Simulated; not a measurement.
# TePb: a surface, (100), 2 layers, part 2 of 4

What do the surfaces of TePb (100), 2 layers cost, and how tightly do they hold an electron? The runs shown use PAW. Its runs: bulk cell relaxed (PAW); bulk in the slab's orientation (PAW); the reference run (PAW); atoms relaxed (PAW); spin-orbit coupling on (PAW); no images along the normal (PAW).

DFT PBE; a cell built from a prototype (rocksalt type), not taken from measurement.

## 5. Slab as cut, PAW

Contents of input.yaml:

```yaml
crystal:
  lattice:
    - [4.6436706515, 0.0, 0.0]
    - [0.0, 4.6436706515, 0.0]
    - [0.0, 0.0, 19.2836]
  atoms:
    - { symbol: Pb, position: [0.0, 0.0, 0.4148610475] }
    - { symbol: Te, position: [0.5, 0.5, 0.4148610475] }
    - { symbol: Pb, position: [0.5, 0.5, 0.5851389525] }
    - { symbol: Te, position: [0.0, 0.0, 0.5851389525] }
kpoints:
  mp_grid: { grid: [6, 6, 1] }
scf:
  occupations: { method: fermi_dirac, width: 0.02 }
hamiltonian:
  xc: pbe
  pseudopotentials: { kind: paw }
output:
  forces: true
  stress: true
  eigenvalues: true
  populations: true
efield:
  axis: 3
  amplitude: 0
  dipole_correction: true
```

Launch:

```bash
> dft run input.yaml --threads 1 --pin off --max-ram 3584MiB --backend cpu --events-out ev --progress --plain --runs-dir out
```

What it wrote:

```text
Engine: dft
Pseudopotentials: kind: paw
Pseudopotential: Pb, paw, valence charge 14, recommended cutoff 420 eV (normal)
Pseudopotential: Te, paw, valence charge 16, recommended cutoff 420 eV (normal)
Functional definition: PBE
  parameter kappa = 0.804
  parameter beta = 0.06672455060314922
  exchange = pbe_x(kappa = kappa, mu = beta*pi^2/3)
  correlation = pbe_c(beta = beta)
Crystal: 4 atoms, lattice volume = 415.825 Å³
Basis set: ecut = 420 eV, 8145 PW (Γ), exchange–correlation on 64×64×270 points (8 copies of the dense FFT grid, shifted against one another)
Bands: 36, of which v1, the nominal top of the filled ones, is band 30 counted from 1 (29 counted from 0)
Symmetry: 8 space group operations
k-points: 10 of 36
Non-local potential: Pb, projectors of the file, l = 0: 2, l = 1: 2, l = 2: 2, l = 3: 2
Non-local potential: Te, projectors of the file, l = 0: 2, l = 1: 2, l = 2: 2, l = 3: 2
PAW form: soft (Blöchl's): semilocal exchange-correlation on the pseudo side does not see the compensation charge
PAW one-centre angular grid: Pb, 590 points (default); XC on 64 Gauss nodes
PAW one-centre angular grid: Te, 590 points (default); XC on 64 Gauss nodes
Initial density: superposition of atomic densities (neutral atoms: chi_scale 0, normalization atom), corrected by the library's trained network
Initial wavefunctions: pseudopotential atomic-orbital guess
Functional: x = pbe(κ = 0.804, μ = 0.2195149727645171), c = pbe(β = 0.06672455060314922)
SCF iter   1: F=—  HF=-37773.845104 eV  |F-HF|=—  |Δ(HF+E_count)|=         —  Δρ=9.67e-4  dr2=1.13e-2  ethr=1.77e-3  p=0.000 e·Å  D=5.67e-14 V/Å  ΔV_dip=-0.00 eV  dr2_dipole=9.66e-8  V_vac-E_F(+/−)=4.00/4.00 eV  ⟨swp⟩=10.2  Hψ=1810  notcnv=0
efield: sawtooth ramp at fractional position 0.9500 (placed from the atoms, in the widest stretch of the axis that holds none; the zero of the levels goes with the place), width 0.1000; the density the first Hamiltonian is built on has a dipole p = 0.000 e·Å; the dipole correction subtracts the counter field D = 5.67e-14 V/Å, which shifts the + side's vacuum level by -0.00 eV against the − side's; the planar-averaged density in the ramp window peaks in size at 6.7e-6 e/Å³
preconditioner: auto → Resta (q_TF=auto, 1.976 Å⁻¹)  ε∞=1.7  [insulator: Δε(μ)=1.484 eV  Ē_g=13.573 eV  σ=0.020 eV  W_gap=1.00  n_scr=60 (ndim 8)  ℏωp=11.5 eV  f_vac=0.613  D(μ)=0.00/eV (n_scr^D=0)  ε∞_Penn≈1.7  vacuum switching on, ρ_ref=1.3e-2 e/Å³]
SCF iter   2: F=—  HF=-37773.843081 eV  |F-HF|=—  |Δ(HF+E_count)|=   2.02e-3  Δρ=4.93e-4  dr2=1.48e-3  ethr=1.88e-5  p=0.000 e·Å  D=8.85e-5 V/Å  ΔV_dip=-0.00 eV  dr2_dipole=8.85e-7  V_vac-E_F(+/−)=3.87/3.87 eV  ⟨swp⟩=3.6  Hψ=876  notcnv=0  defer=19
SCF iter   3: F=—  HF=-37773.843301 eV  |F-HF|=—  |Δ(HF+E_count)|=   2.19e-4  Δρ=2.09e-4  dr2=3.39e-4  ethr=2.46e-6  p=-0.000 e·Å  D=-1.98e-4 V/Å  ΔV_dip=0.00 eV  dr2_dipole=5.10e-6  V_vac-E_F(+/−)=3.83/3.83 eV  ⟨swp⟩=3.0  Hψ=659  notcnv=0  defer=19
SCF iter   4: F=—  HF=-37773.843507 eV  |F-HF|=—  |Δ(HF+E_count)|=   2.06e-4  Δρ=8.81e-5  dr2=3.91e-4  ethr=5.65e-7  p=0.003 e·Å  D=1.14e-3 V/Å  ΔV_dip=-0.02 eV  dr2_dipole=1.64e-4  V_vac-E_F(+/−)=3.78/3.80 eV  ⟨swp⟩=2.2  Hψ=477  notcnv=0  defer=19
SCF iter   5: F=—  HF=-37773.843457 eV  |F-HF|=—  |Δ(HF+E_count)|=   4.91e-5  Δρ=4.83e-5  dr2=1.91e-5  ethr=5.65e-7  p=-0.000 e·Å  D=-1.86e-4 V/Å  ΔV_dip=0.00 eV  dr2_dipole=4.33e-6  V_vac-E_F(+/−)=3.79/3.79 eV  ⟨swp⟩=1.9  Hψ=374  notcnv=0  defer=19
SCF iter   6: F=—  HF=-37773.843443 eV  |F-HF|=—  |Δ(HF+E_count)|=   1.41e-5  Δρ=1.91e-5  dr2=3.60e-6  ethr=3.19e-8  p=-0.000 e·Å  D=-1.21e-6 V/Å  ΔV_dip=0.00 eV  dr2_dipole=1.52e-10  V_vac-E_F(+/−)=3.79/3.79 eV  ⟨swp⟩=2.0  Hψ=644  notcnv=0  defer=19
SCF iter   7: F=—  HF=-37773.843443 eV  |F-HF|=—  |Δ(HF+E_count)|=   2.71e-7  Δρ=6.70e-6  dr2=2.00e-7  ethr=6.01e-9  p=0.000 e·Å  D=2.31e-7 V/Å  ΔV_dip=-0.00 eV  dr2_dipole=9.85e-11  V_vac-E_F(+/−)=3.78/3.78 eV  ⟨swp⟩=3.0  Hψ=641  notcnv=0  defer=19
SCF iter   8: F=-37773.843443 eV  HF=-37773.843443 eV  |F-HF|=5.02e-9  |Δ(HF+E_count)|=   1.20e-7  Δρ=2.45e-6  dr2=4.74e-8  ethr=1.67e-10  p=0.000 e·Å  D=3.25e-7 V/Å  ΔV_dip=-0.00 eV  dr2_dipole=3.03e-11  V_vac-E_F(+/−)=3.78/3.78 eV  ⟨swp⟩=11.3  Hψ=1656  notcnv=0
SCF 1 converged in 8 iterations: F = -37773.843443 eV  dr2 = 4.74e-8
SCF converged after 8 iterations
Free energy (F): -37773.843443 eV
Harris-Foulkes:  -37773.843443 eV  (|F-HF|=5.02e-9)
Internal energy: -37773.843443 eV  (E = F + TS)
E sigma→0 (E₀):  -37773.843443 eV
Fermi energy:    0.390491 eV
Dipole field:    D = -0.000005 V/Å  (p = -0.000011 e·Å, saw-weighted, corrected)
Work function:   Φ+ = 3.7848 eV   Φ− = 3.7847 eV
Levels:          The Fermi level and band energies are counted from a zero that moves with the ramp; work functions are not
--- Per-component energies (eV) ---
  E_band       = -1150.557970
  E_kinetic    = 931.843135
  E_local      = -28237.975119  (includes V_loc(G=0)·N_el)
  E_nonlocal   = 79.340999
  E_hartree    = 13985.563579
  E_xc         = -688.228632
  E_vxc        = -470.196814  (∫ρ·V_xc dr)
  E_paw        = -30133.052189  (= ΣΔE_a)
  E_vpaw       = -1424.700333  (= ΣTr[D̂ρ^β])
  E_aug_tail   = -0.000296  (compensation charges beyond the density's cutoff)
  E_efield     = 0.000000  (sawtooth field / dipole correction)
  E_vefield    = 0.000000  (∫n·V_field dr)
  E_ewald      = 6288.665079
  E_smearing   = -0.000000  (= −TS)
  E_closure    = -0.000000  (closes the sum)
  Σ components = -37773.843443   (vs F -37773.843443, Δ=0.00e0)
--- Forces (eV/Å), atoms counted from 1 ---
  atom   1  Pb     0.00000000     0.00000000     0.71327815
  atom   2  Te     0.00000000    -0.00000000     0.37109547
  atom   3  Pb    -0.00000000     0.00000000    -0.71328556
  atom   4  Te    -0.00000000     0.00000000    -0.37108746
  max |Σ_I F_I| component: 5.99e-7 eV/Å
--- Stress (GPa, compression-positive) ---
       -0.173539      -0.000000      -0.000000
       -0.000000      -0.173539      -0.000000
       -0.000000      -0.000000      -1.371950
  P = ⅓ Tr σ = -0.5730 GPa (-5.730 kbar)
--- Band table (eV; the first three rows and the last of 10) ---
  k-point 0: bands = ["-35.9850", "-35.9848", "-35.9807", "-35.9806", "-35.9684", "-35.9684", "-35.9680", "-35.9680", "-35.9668", "-35.9667", "-16.9629", "-16.9402", "-16.9155", "-16.9155", "-16.9052", "-16.9052", "-16.8847", "-16.8809", "-16.8808", "-16.8763", "-11.3135", "-10.5141", "-7.1196", "-6.3111", "-2.9792", "-2.2479", "-2.2479", "-1.5509", "-1.5509", "-0.6384", "1.2295", "3.5183", "3.8516", "3.9164", "4.1500", "4.1500"]
  k-point 1: bands = ["-35.9850", "-35.9848", "-35.9806", "-35.9805", "-35.9684", "-35.9683", "-35.9681", "-35.9680", "-35.9667", "-35.9666", "-16.9588", "-16.9392", "-16.9159", "-16.9149", "-16.9071", "-16.9061", "-16.8834", "-16.8815", "-16.8797", "-16.8782", "-11.1704", "-10.4061", "-7.4785", "-6.7150", "-2.8202", "-2.0360", "-1.9473", "-1.3548", "-1.2109", "-0.6558", "1.1181", "3.0477", "3.2655", "3.4603", "3.7239", "3.8796"]
  k-point 2: bands = ["-35.9849", "-35.9849", "-35.9804", "-35.9803", "-35.9683", "-35.9683", "-35.9682", "-35.9681", "-35.9666", "-35.9666", "-16.9499", "-16.9386", "-16.9164", "-16.9134", "-16.9113", "-16.9085", "-16.8884", "-16.8865", "-16.8747", "-16.8727", "-10.7735", "-10.1876", "-8.1271", "-7.5478", "-2.3589", "-1.4474", "-1.2786", "-0.9088", "-0.8715", "-0.4826", "1.1625", "1.5924", "1.9053", "2.3693", "2.4965", "2.6799"]
  k-point 9: bands = ["-35.9851", "-35.9851", "-35.9799", "-35.9799", "-35.9685", "-35.9685", "-35.9681", "-35.9681", "-35.9665", "-35.9665", "-16.9394", "-16.9394", "-16.9211", "-16.9211", "-16.9091", "-16.9091", "-16.9071", "-16.9071", "-16.8585", "-16.8585", "-9.9347", "-9.9347", "-7.6869", "-7.6869", "-3.8246", "-3.8246", "-3.0195", "-3.0195", "-1.3800", "-1.3800", "2.3368", "2.3368", "4.2112", "4.2112", "5.2316", "5.2316"]
--- Löwdin populations: 4 sites ---
  site symbol       q [e]
     0     Pb     13.6756
     1     Te     16.2715
     2     Pb     13.6756
     3     Te     16.2715
  spilling = 0.001766 (of n_electrons = 60.000000)
```

It took 15 s on 1 thread of Intel Xeon Platinum 8259CL at 2.50GHz (Skylake/Cascade Lake), shared host; peak memory 0.59 GiB.

In short: gap on the k mesh 1.44 eV; largest force 0.713 eV/Å; work function 3.78 eV.

## 6. Atoms relaxed, PAW

Edit input.yaml of step 5 so:

```diff
@@ -21,3 +21,5 @@
   eigenvalues: true
-  populations: true
+relax:
+  f_tol: 0.01
+  max_steps: 40
 efield:
```

Launch:

```bash
> dft run input.yaml --threads 1 --pin off --max-ram 3584MiB --backend cpu --events-out ev --progress --plain --runs-dir out
```

What it wrote (excerpt; [...] marks lines left out):

```text
Warning: output.stress: scf.convergence.dr2_threshold = 1e-7 eV (the SCF's general default) is looser than the 4e-10 eV advised for a printed stress (1e-10 eV for each atom of the cell: 4). What an SCF threshold leaves in a stress goes as its square root, and in the free energy as the [...]
Pseudopotentials: kind: paw
Pseudopotential: Pb, paw, valence charge 14, recommended cutoff 420 eV (normal)
Pseudopotential: Te, paw, valence charge 16, recommended cutoff 420 eV (normal)
Functional definition: PBE
[...]
Crystal: 4 atoms, lattice volume = 415.825 Å³
[...]
relax step   1: F+E_penalty+E_count = -37773.84344308 eV  Δ(F+E_penalty+E_count) = +0.000e0 eV  max|allowed force component| = 7.133e-1 eV/Å  Δτ_max = 0.0000 Å  (7 SCF iters, dr2 threshold 2.50e-6 eV, accepted)
[...]
relax step   2: F+E_penalty+E_count = -37774.05171305 eV  Δ(F+E_penalty+E_count) = -2.083e-1 eV  max|allowed force component| = 1.080e-1 eV/Å  Δτ_max = 0.1974 Å  (5 SCF iters, dr2 threshold 3.18e-5 eV, accepted)
[...]
relax step   3: F+E_penalty+E_count = -37774.07066385 eV  Δ(F+E_penalty+E_count) = -1.895e-2 eV  max|allowed force component| = 5.353e-2 eV/Å  Δτ_max = 0.0879 Å  (7 SCF iters, dr2 threshold 7.30e-7 eV, accepted)
```

## 7. More of the same log: atoms relaxed, PAW files

Output, continued:

```text
SCF iter   1: F=—  HF=-37774.071530 eV  |F-HF|=—  |Δ(HF+E_count)|=         —  Δρ=3.95e-4  dr2=1.05e-3  ethr=1.46e-5  p=-0.000 e·Å  D=-1.01e-4 V/Å  ΔV_dip=0.00 eV  dr2_dipole=3.75e-6  V_vac-E_F(+/−)=3.95/3.95 eV  ⟨swp⟩=4.6  Hψ=967  notcnv=0  defer=16
efield: sawtooth ramp at fractional position 0.9500 (handed on by an earlier solve), width 0.1000; the density the first Hamiltonian is built on has a dipole p = -0.000 e·Å; the dipole correction subtracts the counter field D = -1.01e-4 V/Å, which shifts the + side's vacuum level by +0.00 eV against the − side's; the planar-averaged density in the ramp window peaks in size at 1.6e-6 e/Å³
preconditioner: auto → Resta (q_TF=auto, 1.976 Å⁻¹)  ε∞=1.7  [insulator: Δε(μ)=1.564 eV  Ē_g=13.632 eV  σ=0.020 eV  W_gap=1.00  n_scr=60 (ndim 8)  ℏωp=11.5 eV  f_vac=0.628  D(μ)=0.00/eV (n_scr^D=0)  ε∞_Penn≈1.7  vacuum switching on, ρ_ref=1.3e-2 e/Å³]
SCF iter   2: F=—  HF=-37774.071392 eV  |F-HF|=—  |Δ(HF+E_count)|=   1.38e-4  Δρ=2.15e-4  dr2=1.94e-4  ethr=1.76e-6  p=0.001 e·Å  D=4.46e-4 V/Å  ΔV_dip=-0.01 eV  dr2_dipole=1.73e-5  V_vac-E_F(+/−)=3.97/3.98 eV  ⟨swp⟩=2.0  Hψ=492  notcnv=0  defer=16
SCF iter   3: F=—  HF=-37774.071409 eV  |F-HF|=—  |Δ(HF+E_count)|=   1.77e-5  Δρ=1.20e-4  dr2=2.85e-4  ethr=3.23e-7  p=-0.002 e·Å  D=-7.86e-4 V/Å  ΔV_dip=0.02 eV  dr2_dipole=9.79e-5  V_vac-E_F(+/−)=3.98/3.96 eV  ⟨swp⟩=2.0  Hψ=633  notcnv=0  defer=16
SCF iter   4: F=—  HF=-37774.071392 eV  |F-HF|=—  |Δ(HF+E_count)|=   1.71e-5  Δρ=7.57e-5  dr2=1.35e-4  ethr=3.23e-7  p=0.002 e·Å  D=6.96e-4 V/Å  ΔV_dip=-0.01 eV  dr2_dipole=4.87e-5  V_vac-E_F(+/−)=3.97/3.98 eV  ⟨swp⟩=2.0  Hψ=393  notcnv=0  defer=16
SCF iter   5: F=—  HF=-37774.071389 eV  |F-HF|=—  |Δ(HF+E_count)|=   3.68e-6  Δρ=2.93e-5  dr2=1.36e-5  ethr=2.26e-7  p=0.001 e·Å  D=2.72e-4 V/Å  ΔV_dip=-0.01 eV  dr2_dipole=4.69e-6  V_vac-E_F(+/−)=3.97/3.98 eV  ⟨swp⟩=1.7  Hψ=360  notcnv=0  defer=16
SCF iter   6: F=—  HF=-37774.071388 eV  |F-HF|=—  |Δ(HF+E_count)|=   8.71e-7  Δρ=5.48e-6  dr2=3.45e-7  ethr=2.27e-8  p=0.000 e·Å  D=1.09e-4 V/Å  ΔV_dip=-0.00 eV  dr2_dipole=1.04e-7  V_vac-E_F(+/−)=3.97/3.97 eV  ⟨swp⟩=1.8  Hψ=370  notcnv=0  defer=16
SCF iter   7: F=-37774.071388 eV  HF=-37774.071388 eV  |F-HF|=5.82e-10  |Δ(HF+E_count)|=   3.07e-8  Δρ=8.50e-7  dr2=3.86e-9  ethr=2.99e-10  p=0.000 e·Å  D=8.61e-5 V/Å  ΔV_dip=-0.00 eV  dr2_dipole=6.81e-10  V_vac-E_F(+/−)=3.97/3.97 eV  ⟨swp⟩=11.9  Hψ=1597  notcnv=0
SCF 4 converged in 7 iterations: F = -37774.071388 eV  dr2 = 3.86e-9
relax step   4: F+E_penalty+E_count = -37774.07138781 eV  Δ(F+E_penalty+E_count) = -7.240e-4 eV  max|allowed force component| = 2.065e-2 eV/Å  Δτ_max = 0.0267 Å  (7 SCF iters, dr2 threshold 1.79e-7 eV, accepted)
SCF iter   1: F=—  HF=-37774.071492 eV  |F-HF|=—  |Δ(HF+E_count)|=         —  Δρ=1.04e-4  dr2=7.48e-5  ethr=1.22e-6  p=0.000 e·Å  D=8.61e-5 V/Å  ΔV_dip=-0.00 eV  dr2_dipole=1.59e-6  V_vac-E_F(+/−)=3.97/3.98 eV  ⟨swp⟩=3.2  Hψ=854  notcnv=0  defer=17
efield: sawtooth ramp at fractional position 0.9500 (handed on by an earlier solve), width 0.1000; the density the first Hamiltonian is built on has a dipole p = 0.000 e·Å; the dipole correction subtracts the counter field D = 8.61e-5 V/Å, which shifts the + side's vacuum level by -0.00 eV against the − side's; the planar-averaged density in the ramp window peaks in size at 2.0e-6 e/Å³
preconditioner: auto → Resta (q_TF=auto, 1.976 Å⁻¹)  ε∞=1.7  [insulator: Δε(μ)=1.566 eV  Ē_g=13.641 eV  σ=0.020 eV  W_gap=1.00  n_scr=60 (ndim 8)  ℏωp=11.5 eV  f_vac=0.627  D(μ)=0.00/eV (n_scr^D=0)  ε∞_Penn≈1.7  vacuum switching on, ρ_ref=1.3e-2 e/Å³]
SCF iter   2: F=—  HF=-37774.071492 eV  |F-HF|=—  |Δ(HF+E_count)|=   4.95e-7  Δρ=5.83e-5  dr2=2.86e-5  ethr=1.25e-7  p=-0.001 e·Å  D=-2.70e-4 V/Å  ΔV_dip=0.01 eV  dr2_dipole=7.43e-6  V_vac-E_F(+/−)=3.97/3.97 eV  ⟨swp⟩=2.0  Hψ=492  notcnv=0  defer=17
SCF iter   3: F=—  HF=-37774.071496 eV  |F-HF|=—  |Δ(HF+E_count)|=   3.99e-6  Δρ=4.27e-5  dr2=5.83e-5  ethr=4.77e-8  p=0.001 e·Å  D=3.82e-4 V/Å  ΔV_dip=-0.01 eV  dr2_dipole=2.20e-5  V_vac-E_F(+/−)=3.97/3.97 eV  ⟨swp⟩=2.9  Hψ=628  notcnv=0  defer=17
SCF iter   4: F=—  HF=-37774.071489 eV  |F-HF|=—  |Δ(HF+E_count)|=   7.02e-6  Δρ=2.11e-5  dr2=2.44e-6  ethr=4.77e-8  p=-0.000 e·Å  D=-9.61e-5 V/Å  ΔV_dip=0.00 eV  dr2_dipole=5.50e-7  V_vac-E_F(+/−)=3.97/3.97 eV  ⟨swp⟩=1.9  Hψ=379  notcnv=0  defer=17
SCF iter   5: F=-37774.071489 eV  HF=-37774.071489 eV  |F-HF|=9.87e-9  |Δ(HF+E_count)|=   3.30e-8  Δρ=4.90e-6  dr2=5.93e-8  ethr=1.67e-10  p=-0.000 e·Å  D=-3.65e-5 V/Å  ΔV_dip=0.00 eV  dr2_dipole=3.84e-9  V_vac-E_F(+/−)=3.97/3.97 eV  ⟨swp⟩=10.3  Hψ=1839  notcnv=0
SCF 5 converged in 5 iterations: F = -37774.071489 eV  dr2 = 5.93e-8
relax step   5: F+E_penalty+E_count = -37774.07148868 eV  Δ(F+E_penalty+E_count) = -1.009e-4 eV  max|allowed force component| = 2.020e-3 eV/Å  Δτ_max = 0.0073 Å  (5 SCF iters, accepted)
SCF converged after 5 iterations
Free energy (F): -37774.071489 eV
Harris-Foulkes:  -37774.071489 eV  (|F-HF|=9.87e-9)
Internal energy: -37774.071489 eV  (E = F + TS)
E sigma→0 (E₀):  -37774.071489 eV
Fermi energy:    0.305047 eV
Dipole field:    D = 0.000021 V/Å  (p = 0.000049 e·Å, saw-weighted, corrected)
Work function:   Φ+ = 3.9675 eV   Φ− = 3.9680 eV
Levels:          The Fermi level and band energies are counted from a zero that moves with the ramp; work functions are not
--- Per-component energies (eV) ---
  E_band       = -1161.871691
  E_kinetic    = 934.267649
  E_local      = -29320.591137  (includes V_loc(G=0)·N_el)
  E_nonlocal   = 79.374793
  E_hartree    = 14520.920938
  E_xc         = -689.324820
  E_vxc        = -471.685204  (∫ρ·V_xc dr)
  E_paw        = -30133.284054  (= ΣΔE_a)
  E_vpaw       = -1425.083746  (= ΣTr[D̂ρ^β])
  E_aug_tail   = -0.000283  (compensation charges beyond the density's cutoff)
  E_efield     = 0.000000  (sawtooth field / dipole correction)
  E_vefield    = -0.000000  (∫n·V_field dr)
  E_ewald      = 6834.565425
  E_smearing   = -0.000000  (= −TS)
  E_closure    = -0.000000  (closes the sum)
  Σ components = -37774.071489   (vs F -37774.071489, Δ=0.00e0)
--- Forces (eV/Å), atoms counted from 1 ---
  atom   1  Pb     0.00000000    -0.00000000     0.00201975
  atom   2  Te    -0.00000000    -0.00000000    -0.00119960
  atom   3  Pb    -0.00000000     0.00000000    -0.00017195
  atom   4  Te    -0.00000000     0.00000000    -0.00065067
  max |Σ_I F_I| component: 2.47e-6 eV/Å
--- Stress (GPa, compression-positive) ---
        0.004777      -0.000000       0.000000
       -0.000000       0.004777      -0.000000
        0.000000      -0.000000      -0.000855
  P = ⅓ Tr σ = 0.0029 GPa (0.029 kbar)
--- Band table (eV; the first three rows and the last of 10) ---
  k-point 0: bands = ["-36.2478", "-36.2473", "-36.2410", "-36.2410", "-36.2404", "-36.2404", "-36.2396", "-36.2391", "-36.2359", "-36.2355", "-17.0122", "-16.9576", "-16.9554", "-16.9530", "-16.9506", "-16.9506", "-16.9419", "-16.9348", "-16.9250", "-16.9250", "-11.7602", "-10.6196", "-7.4263", "-6.5436", "-3.0197", "-2.5870", "-2.5870", "-1.6177", "-1.6177", "-1.0447", "1.6793", "3.5026", "3.5908", "3.9146", "3.9146", "3.9948"]
  k-point 1: bands = ["-36.2477", "-36.2473", "-36.2410", "-36.2410", "-36.2405", "-36.2404", "-36.2396", "-36.2391", "-36.2358", "-36.2354", "-17.0060", "-16.9588", "-16.9571", "-16.9534", "-16.9527", "-16.9484", "-16.9403", "-16.9351", "-16.9274", "-16.9243", "-11.6167", "-10.5400", "-7.7557", "-6.8724", "-3.0137", "-2.3763", "-2.2958", "-1.4403", "-1.2120", "-1.1105", "1.5466", "2.8256", "3.0209", "3.4599", "3.5348", "3.6102"]
  k-point 2: bands = ["-36.2476", "-36.2472", "-36.2410", "-36.2409", "-36.2405", "-36.2405", "-36.2396", "-36.2391", "-36.2356", "-36.2352", "-16.9915", "-16.9646", "-16.9637", "-16.9595", "-16.9506", "-16.9404", "-16.9398", "-16.9330", "-16.9307", "-16.9250", "-11.2154", "-10.4371", "-8.2954", "-7.6079", "-2.7306", "-1.7892", "-1.7164", "-1.3162", "-1.0339", "-0.4803", "1.3540", "1.4241", "1.6982", "2.3301", "2.4857", "2.8602"]
  k-point 9: bands = ["-36.2475", "-36.2470", "-36.2411", "-36.2411", "-36.2405", "-36.2405", "-36.2398", "-36.2393", "-36.2352", "-36.2347", "-16.9997", "-16.9995", "-16.9588", "-16.9588", "-16.9482", "-16.9481", "-16.9249", "-16.9249", "-16.9242", "-16.9236", "-10.3488", "-10.3480", "-7.7457", "-7.7452", "-4.1695", "-4.1695", "-3.0405", "-3.0405", "-1.7233", "-1.7230", "2.7303", "2.7313", "3.5608", "3.5608", "5.1997", "5.1997"]
--- Relaxed structure (5 steps of the walk, 5 accepted, 0 SCFs on fresh bases) ---
  F+E_penalty+E_count = -37774.07148868 eV   max|allowed force component| = 2.020e-3 eV/Å
  atoms:
    - { symbol: Pb, position: [1.2210672527391873e-17, 0.0, 0.4299954263639554] }
    - { symbol: Te, position: [0.5, 0.5, 0.41266861956313755] }
    - { symbol: Pb, position: [0.5, 0.5, 0.5699949060210753] }
    - { symbol: Te, position: [1.7766878904747707e-18, 0.0, 0.5873410480518321] }
```

It took 56 s on 1 thread of Intel Xeon Platinum 8259CL at 2.50GHz (Skylake/Cascade Lake), shared host; peak memory 0.6 GiB.

The steps of the relaxation:

```tsv
step	energy from step 1 (eV/cell)	largest force component (eV/Å)
1	0.0000	0.7133
2	-0.2083	0.1080
3	-0.2272	0.0535
4	-0.2279	0.0206
5	-0.2280	0.0020
```

Step 1 is the start.

The largest move, 0.29 Å, is shared by several atoms, Pb3 among them.

Read from it: gap on the k mesh 1.57 eV; work function 3.97 eV.

[end of part 2 of 4]
